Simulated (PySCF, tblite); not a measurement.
# C6H15GeN: geometry, infrared bands and NMR shifts

Wanted: the infrared bands and NMR shifts of C6H15GeN (`C=C(C[NH][GeH3])C(C)C`), by calculation.

The runs use tblite 0.8.0 and PySCF 2.14.0, with density-fitted response routines of our own; the level of theory stands in each step. All values are computed, except where a source is named. Atoms count from 0, in the outputs and in this text.

### Step 1. The molecule as given

23 atoms, charge 0, multiplicity 1; geometry from: force field or distance geometry start.

Bonds of the start (Å): C0–C1 1.34, C1–C2 1.51, C2–N3 1.46, N3–Ge4 1.85, C1–C5 1.48, C5–C6 1.52, C5–C7 1.50, C0–H8 1.08, C0–H9 1.10, C2–H10 1.11, C2–H11 1.11, N3–H12 1.05, Ge4–H13 1.56, Ge4–H14 1.54, Ge4–H15 1.56, C5–H16 1.11, C6–H17 1.10, C6–H18 1.11, C6–H19 1.10, C7–H20 1.09, C7–H21 1.13, C7–H22 1.12.

### Step 2. Relaxing the molecule with GFN2-xTB

What the job is given:

```
{"job": {"kind": "relax", "xc": "GFN2-xTB", "basis": "xTB"}, "charge": 0, "multiplicity": 1}
C      0.070800    -1.830400    -0.073100
C     -0.094800    -0.558700     0.302000
C      0.683500    -0.039400     1.493200
N      1.534400     1.085500     1.125300
Ge     2.768900     0.543100    -0.142000
C     -1.003400     0.397300    -0.373900
C     -2.142300     0.840600     0.533100
C     -1.645700    -0.347400    -1.509400
H     -0.455800    -2.270300    -0.912800
H      0.751200    -2.483400     0.488900
H      0.008700     0.219700     2.340400
H      1.347900    -0.845900     1.865200
H      1.960900     1.517700     1.976800
H      4.166800     0.214900     0.459100
H      2.330000    -0.695100    -0.942900
H      3.033900     1.700200    -1.155900
H     -0.447800     1.272100    -0.773700
H     -2.499700    -0.000300     1.142600
H     -1.860200     1.694500     1.186000
H     -2.965900     1.160100    -0.121000
H     -0.905900    -0.631600    -2.254600
H     -2.434300     0.328200    -1.942600
H     -2.206000    -1.244500    -1.154900
```

Launch:

```
> OMP_NUM_THREADS=1 python probes_run.py task.json out
```

One launch serves the whole session: the jobs run in the order shown.

**Question.** This job is followed by: GFN2-xTB harmonic vibrations, gas phase; GIAO PBE0/pcSseg-1 NMR shielding, non-relativistic, gas phase. Predict these results of the whole session: strongest single infrared mode (GFN2-xTB); zero-point energy (GFN2-xTB); 13C shifts against TMS (PBE0/pcSseg-1, means over atoms taken as alike); 1H shifts against TMS (PBE0/pcSseg-1, means over atoms taken as alike); 15N shifts against NH3 (PBE0/pcSseg-1); 73Ge shifts against GeMe4 (PBE0/pcSseg-1); surface potential, least and greatest.

As calculated:

```
                                                               quantity                                          value
                              strongest single infrared mode (GFN2-xTB)                          2078 cm⁻¹, 475 km/mol
                                           zero-point energy (GFN2-xTB)                                 119.8 kcal/mol
13C shifts against TMS (PBE0/pcSseg-1, means over atoms taken as alike)             165.7, 118.8, 55.6, 32.7, 23.9 ppm
 1H shifts against TMS (PBE0/pcSseg-1, means over atoms taken as alike)  5.49, 5.24, 4.09, 3.81, 2.77, 1.15, -0.26 ppm
                                 15N shifts against NH3 (PBE0/pcSseg-1)                                       14.9 ppm
                              73Ge shifts against GeMe4 (PBE0/pcSseg-1)                                       -161 ppm
                                  surface potential, least and greatest                             -0.94 V and 1.29 V
```

In words: The optimisation took 178 steps and gained 0.697 eV; among the close pairs (by a distance rule), Ge4–H15 changed most, from 1.561 to 1.495 Å. No mode is imaginary among the 63: a minimum at this level. The strongest single mode, at 2078 cm⁻¹, moves mainly H14 and H15. GFN2-xTB is a fitted tight-binding method: band positions and strengths are rough. Its intensities can rank the bands wrongly. At PBE0/pcSseg-1: The largest span, 299 ppm, is at Ge4, where the paramagnetic term is -1264 ppm. Spin-orbit coupling is left out, which matters for shieldings and couplings at and beside the heavy atoms.

Wall time with 23 atoms in the input: PBE0/pcSseg-1 NMR shielding in PySCF, 63 s, on one thread of Intel Xeon Platinum 8488C. Time covers all that its run computed. The hosts were shared with other jobs, which can slow a run.
